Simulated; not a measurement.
# AlGeIr3: a trial structure relaxed, part 2 of 2

Where does this trial cell of AlGeIr3 go when cell and atoms are let free?

DFT PBE, scalar-relativistic, plane waves, PAW. Earlier steps stand in the parts before.

### Step 4. Spin check on a coarse mesh

input.yaml reads:

```yaml
crystal:
  lattice:
    - [4.5174258667, 0.0, 0.0]
    - [0.0, 4.5174258667, 0.0]
    - [0.0, 0.0, 4.5174258667]
  atoms:
    - { symbol: Al, position: [0.5, 0.5, 0.5] }
    - { symbol: Ge, position: [0.0, 0.0, 0.0] }
    - { symbol: Ir, position: [0.5, 0.0, 0.0], spin: 1.0 }
    - { symbol: Ir, position: [0.0, 0.5, 0.0], spin: 1.0 }
    - { symbol: Ir, position: [0.0, 0.0, 0.5], spin: 1.0 }
basis:
  ecutwfc: 420
kpoints:
  mp_grid: { grid: [4, 4, 4] }
hamiltonian:
  xc: pbe
scf:
  occupations: { method: gaussian, width: 0.1 }
  lower_state_search: "off"
output:
  forces: true
  stress: true
  eigenvalues: true
  populations: true
magnetization:
  spin_polarized: true
```

The run is started by

```bash
> dft run input.yaml --threads 1 --pin off --max-ram 2560MiB --backend cpu --events-out ev --progress --plain --runs-dir out
```

The program printed, shortened:

```text
[...]
SCF converged after 15 iterations
Magnetization: -0.0000 μB (34.0000 up, 34.0000 down)
Absolute magnetization: 0.0000 μB (∫|ρ↑−ρ↓|, with the PAW one-centre terms)
Spin contamination: 0.0000 ħ² per cell (⟨S²⟩ above its minimum at these occupations)
Per-site moments (μB) at R_I (Å): [(1.1288024824820537e-7, 1.3176497663385733), (1.6799579968960034e-8, 0.9317190850068751), (-5.028554518540789e-7, 0.9317190850068751), (-5.028554518060619e-7, 0.9317190850068751), (-5.028554518327305e-7, 0.9317190850068751)]
Free energy (F): -40633.840676 eV
[...]
E sigma→0 (E₀):  -40633.836136 eV
Entropy (-TS):   -0.009081 eV (-1.816 meV/atom)
Fermi energy:    14.510637 eV
[...]
--- Forces (eV/Å), atoms counted from 1 ---
  atom   1  Al     0.00000000     0.00000000    -0.00000000
  atom   2  Ge    -0.00000000     0.00000000    -0.00000000
  atom   3  Ir     0.00000000    -0.00000000    -0.00000000
  atom   4  Ir     0.00000000     0.00000000     0.00000000
  atom   5  Ir     0.00000000    -0.00000000     0.00000000
[...]
--- Stress (GPa, compression-positive) ---
        0.023202       0.000000       0.000000
        0.000000       0.023202       0.000000
        0.000000       0.000000       0.023202
  P = ⅓ Tr σ = 0.0232 GPa (0.232 kbar)
--- Band table (eV; the first three rows and the last of 20) ---
[...]
--- Löwdin populations: 5 sites ---
  site symbol       q [e]    m [muB]
     0     Al      3.1822     0.0000
     1     Ge     14.1949     0.0000
     2     Ir     16.7341    -0.0000
     3     Ir     16.7341    -0.0000
     4     Ir     16.7341    -0.0000
  spilling = 0.006187 (of n_electrons = 68.000000)
```

Run time: 3.9 s. Hardware: 1 thread of Intel Xeon Gold 6455B (Sapphire Rapids), shared host; peak memory 0.42 GiB.

Per atom:

```
atom  Löwdin electrons
 Al1              3.18
 Ge2             14.19
 Ir3             16.73
 Ir4             16.73
 Ir5             16.73
```

The Löwdin counts miss 0.42 of the 68 electrons, which the atomic orbitals do not span, so they are no charges.

The same cell is solved with trial moments on Ir. The largest site moment that stays is 0.00 μB and the cell's total 0.00 μB. The workflow keeps spin only above 0.25 μB on a site, so the next run goes without spin.

### Step 5. Relaxation on the finer mesh

The end of the coarse run is made exact in the group found at a tolerance of 0.06 Å and reduced to its primitive cell.

input.yaml reads:

```yaml
crystal:
  lattice:
    - [4.5174258667, 0.0, 0.0]
    - [0.0, 4.5174258667, 0.0]
    - [0.0, 0.0, 4.5174258667]
  atoms:
    - { symbol: Al, position: [0.5, 0.5, 0.5] }
    - { symbol: Ge, position: [0.0, 0.0, 0.0] }
    - { symbol: Ir, position: [0.5, 0.0, 0.0] }
    - { symbol: Ir, position: [0.0, 0.5, 0.0] }
    - { symbol: Ir, position: [0.0, 0.0, 0.5] }
basis:
  ecutwfc: 420
kpoints:
  mp_grid: { grid: [8, 8, 8] }
hamiltonian:
  xc: pbe
scf:
  occupations: { method: gaussian, width: 0.1 }
output:
  forces: true
  stress: true
  eigenvalues: true
  write_density: true
  write_potential: true
  elf: true
  volumetric_format: npy
relax:
  adjacent_minimum: "off"
  f_tol: 0.01
  max_steps: 80
  cell: { stress_tol: 0.05 }
```

The run is started by

```bash
> dft run input.yaml --threads 1 --pin off --max-ram 2560MiB --backend cpu --events-out ev --progress --plain --runs-dir out
```

The program printed, shortened:

```text
Warning: RAYON_NUM_THREADS=1 ignored (pool sized by the plan → 1); use --threads N
[...]
Pseudopotentials: kind: paw
Pseudopotential: Al, paw, valence charge 3, recommended cutoff 420 eV (normal), Al.paw
Pseudopotential: Ge, paw, valence charge 14, recommended cutoff 420 eV (normal), Ge.paw
Pseudopotential: Ir, paw, valence charge 17, recommended cutoff 420 eV (normal), Ir.paw
Functional definition: PBE
[...]
Crystal: 5 atoms, lattice volume = 92.188 Å³
Basis set: ecut = 420 eV, 1791 PW (Γ), exchange–correlation on 64×64×64 points (8 copies of the dense FFT grid, shifted against one another)
Bands: 41, of which v1, the nominal top of the filled ones, is band 34 counted from 1 (33 counted from 0)
Symmetry: 48 space group operations
Space group: Pm-3m (ITA 221), of the structure as read, at distance tolerance 4.5e-5 Å
k-points: 35 of 512
[...]
  atom   3  Ir    -0.00000000    -0.00000000    -0.00000000
  atom   4  Ir     0.00000000    -0.00000000    -0.00000000
  atom   5  Ir     0.00000000    -0.00000000     0.00000000
[...]
--- Stress (GPa, compression-positive) ---
       -0.024830       0.000000       0.000000
       -0.000000      -0.024830       0.000000
        0.000000       0.000000      -0.024830
  P = ⅓ Tr σ = -0.0248 GPa (-0.248 kbar)
--- Band table (eV; the first three rows and the last of 35) ---
[...]
--- Relaxed structure (1 steps of the walk, 1 accepted, 1 SCFs on fresh bases) ---
  F+E_penalty+E_count = -40633.84098268 eV   max|allowed force component| = 2.656e-29 eV/Å   (the final SCF, on the basis selected at the relaxed cell)
  cell:  # Å, volume = 92.1877 Å³
    - [4.5174258667, 0.0, 0.0]
    - [0.0, 4.5174258667, 0.0]
    - [0.0, 0.0, 4.5174258667]
  atoms:
    - { symbol: Al, position: [0.5, 0.5, 0.5] }
    - { symbol: Ge, position: [0.0, 0.0, 0.0] }
    - { symbol: Ir, position: [0.5, 0.0, 0.0] }
    - { symbol: Ir, position: [0.0, 0.5, 0.0] }
    - { symbol: Ir, position: [0.0, 0.0, 0.5] }
```

It took 7.7 s on 1 thread of Intel Xeon Gold 6455B (Sapphire Rapids), shared host; peak memory 0.46 GiB.

Relaxation path:

| step | energy from step 1 (eV/cell) | largest force component (eV/Å) | pressure (GPa) | volume (Å³) |
| --- | --- | --- | --- | --- |
| 1 | 0.0000 | 0.0000 | -0.02 | 92.19 |
| 2 | 0.0000 | 0.0000 | -0.02 | 92.19 |

Step 1 is the start. Step 2 repeats the geometry before it on a plane-wave basis chosen anew for that cell, so its energy need not be comparable with the rows above.

|  | before | after | change |
| --- | --- | --- | --- |
| a (Å) | 4.517 | 4.517 | 0.0 % |
| b (Å) | 4.517 | 4.517 | 0.0 % |
| c (Å) | 4.517 | 4.517 | 0.0 % |
| volume (Å³/atom) | 18.44 | 18.44 | 0.0 % |
| shortest distance (Å) | 2.259 | 2.259 | 0.0 % |
| space group (0.01 Å) | Pm-3m | Pm-3m | same |

The run keeps the 48 symmetry operations of the start, so it could not have lowered the symmetry.

Density in a lattice plane of the grid's cell (edges 4.52 and 4.52 Å, at 0.000 of the third edge), which holds Ge and Ir.

Values in e/Å³, 12 rows by 12 columns:
```
12.60  3.76  0.78  0.63  1.85  5.82  7.92  5.82  1.85  0.63  0.78  3.76
 1.15  0.78  0.45  0.38  0.66  1.73  2.62  1.73  0.66  0.38  0.45  0.78
 0.80  0.63  0.38  0.26  0.27  0.38  0.47  0.38  0.27  0.26  0.38  0.63
 2.88  1.85  0.66  0.27  0.17  0.15  0.15  0.15  0.17  0.27  0.66  1.85
 7.83  5.82  1.73  0.38  0.15  0.09  0.08  0.09  0.15  0.38  1.73  5.82
 8.97  7.92  2.62  0.47  0.15  0.08  0.07  0.08  0.15  0.47  2.62  7.92
 7.83  5.82  1.73  0.38  0.15  0.09  0.08  0.09  0.15  0.38  1.73  5.82
 2.88  1.85  0.66  0.27  0.17  0.15  0.15  0.15  0.17  0.27  0.66  1.85
 0.80  0.63  0.38  0.26  0.27  0.38  0.47  0.38  0.27  0.26  0.38  0.63
 1.15  0.78  0.45  0.38  0.66  1.73  2.62  1.73  0.66  0.38  0.45  0.78
12.60  3.76  0.78  0.63  1.85  5.82  7.92  5.82  1.85  0.63  0.78  3.76
56.75 12.60  1.15  0.80  2.88  7.83  8.97  7.83  2.88  0.80  1.15 12.60
```
Columns run along the first of these edges and rows up along the second, over one cell in 12 and 12 even steps from the bottom left corner. Atoms in the plane (fractional): Ge at (0.00, 0.00), Ir at (0.50, 0.00), Ir at (0.00, 0.50).

ELF in the same plane.

Ten even steps from ' ' (0.01) to '@' (0.66):
```
      --++++++++##@@@@%%##%%@@@@##++++++++--    
....::==++++++==**%%@@@@@@@@@@%%**==++++++==::..
====++++++**++====**##%%@@%%##**====++**++++++==
++++++++**++++======++******++======++++**++++++
++++++++++++======----======----======++++++++++
**++++============--------------============++++
@@%%##++==------------::::::------------==++##%%
@@@@@@%%**==------::::::::::::::------==**%%@@@@
##%%@@@@##++------::::......::::------++##@@@@%%
==**@@@@%%++==--::::::......::::::--==++%%@@@@**
##%%@@@@##++------::::......::::------++##@@@@%%
@@@@@@%%**==------::::::::::::::------==**%%@@@@
@@%%##++==------------::::::------------==++##%%
**++++============--------------============++++
++++++++++++======----======----======++++++++++
++++++++**++++======++******++======++++**++++++
====++++++**++====**##%%@@%%##**====++**++++++==
....::==++++++==**%%@@@@@@@@@@%%**==++++++==::..
      --++++++++##@@@@%%##%%@@@@##++++++++--    
--    ::++++++**%%@@@@**==**@@@@%%**++++++::    
```
Columns run along the first of these edges and rows up along the second, over one cell in 24 and 20 even steps from the bottom left corner. Atoms in the plane (fractional): Ge at (0.00, 0.00), Ir at (0.50, 0.00), Ir at (0.00, 0.50).

Both are smooth fields of the valence electrons: close to the nuclei they are not physical.

Maxima of ELF outside the ion cores: 0.56 in the shell around Al, 1.0 Å from Al.

### Step 6. Changing settings: preconditioner local_kerker

input.yaml, as its differences from that of step 5:

```diff
@@ -19,14 +19,6 @@
   occupations: { method: gaussian, width: 0.1 }
+  mixing: { preconditioner: local_kerker }
 output:
   forces: true
+  eigenvalues: true
   stress: true
-  eigenvalues: true
-  write_density: true
-  write_potential: true
-  elf: true
-  volumetric_format: npy
-relax:
-  adjacent_minimum: "off"
-  f_tol: 0.01
-  max_steps: 80
-  cell: { stress_tol: 0.05 }
```

The run is started by

```bash
> dft run input.yaml --threads 1 --pin off --max-ram 2560MiB --backend cpu --events-out ev --progress --plain --runs-dir out
```

The program printed, shortened:

```text
Warning: RAYON_NUM_THREADS=1 ignored (pool sized by the plan → 1); use --threads N
[...]
Pseudopotentials: kind: paw
Pseudopotential: Al, paw, valence charge 3, recommended cutoff 420 eV (normal), Al.paw
Pseudopotential: Ge, paw, valence charge 14, recommended cutoff 420 eV (normal), Ge.paw
Pseudopotential: Ir, paw, valence charge 17, recommended cutoff 420 eV (normal), Ir.paw
Functional definition: PBE
[...]
Crystal: 5 atoms, lattice volume = 92.188 Å³
Basis set: ecut = 420 eV, 1791 PW (Γ), exchange–correlation on 64×64×64 points (8 copies of the dense FFT grid, shifted against one another)
Bands: 41, of which v1, the nominal top of the filled ones, is band 34 counted from 1 (33 counted from 0)
Symmetry: 48 space group operations
Space group: Pm-3m (ITA 221), of the structure as read, at distance tolerance 4.5e-5 Å
k-points: 35 of 512
[...]
SCF iter   1: F=—  HF=-40633.857807 eV  |F-HF|=—  |Δ(HF+E_count)|=         —  Δρ=8.69e-3  dr2=8.85e-2  ethr=1.77e-3  ⟨swp⟩=5.9  Hψ=5247  notcnv=0
[...]
SCF iter   7: F=-40633.840983 eV  HF=-40633.840983 eV  |F-HF|=2.16e-9  |Δ(HF+E_count)|=   1.89e-8  Δρ=3.23e-6  dr2=4.97e-9  ethr=1.47e-10  ⟨swp⟩=8.8  Hψ=5232  notcnv=0
[...]
SCF converged after 7 iterations
Free energy (F): -40633.840983 eV
[...]
E sigma→0 (E₀):  -40633.837418 eV
Entropy (-TS):   -0.007129 eV (-1.426 meV/atom)
Fermi energy:    14.538584 eV
[...]
--- Forces (eV/Å), atoms counted from 1 ---
  atom   1  Al     0.00000000     0.00000000     0.00000000
  atom   2  Ge    -0.00000000     0.00000000    -0.00000000
  atom   3  Ir     0.00000000    -0.00000000    -0.00000000
  atom   4  Ir     0.00000000    -0.00000000    -0.00000000
  atom   5  Ir     0.00000000     0.00000000    -0.00000000
[...]
--- Stress (GPa, compression-positive) ---
       -0.024810      -0.000000       0.000000
        0.000000      -0.024810       0.000000
       -0.000000       0.000000      -0.024810
  P = ⅓ Tr σ = -0.0248 GPa (-0.248 kbar)
--- Band table (eV; the first three rows and the last of 35) ---
[...]
```

Run time: 3.2 s. Hardware: 1 thread of Intel Xeon Gold 6455B (Sapphire Rapids), shared host; peak memory 0.44 GiB.

```
    run     ending  energy change  pressure (GPa)  gap (eV)  force (eV/Å)  cycles   time
 step 5  converged              0             0.0      0.00          0.00       -  7.7 s
variant  converged   0.0 meV/atom             0.0      0.00          0.00       7  3.2 s
```

With the changed mixing the energy agrees within 0.5 meV/atom.

### Step 7. What came out

The summary covers parts 1 to 2. Changes of volume or cell count from the first structure of part 1.

| quantity | value |
| --- | --- |
| symmetry at the end (tolerance 0.05 Å) | space group Pm-3m (No. 221) |
| conventional cell | a = 4.517 Å, b = 4.517 Å, c = 4.517 Å, α = 90.00°, β = 90.00°, γ = 90.00° |
| volume | 18.44 Å³/atom |
| energy over the elements | +0.92 eV/atom |
| gap on the mesh | none (metal) |

**Reading.** The space group Pm-3m (No. 221) is kept, and the volume per atom grows by 8.2 % from the first guess. The formation energy is positive, so the separate elements lie lower. No finished test with a distortion of lower symmetry is shown, so the end may be a saddle point. Spin-orbit coupling is left out for Ir. Other magnetic orders were not searched.
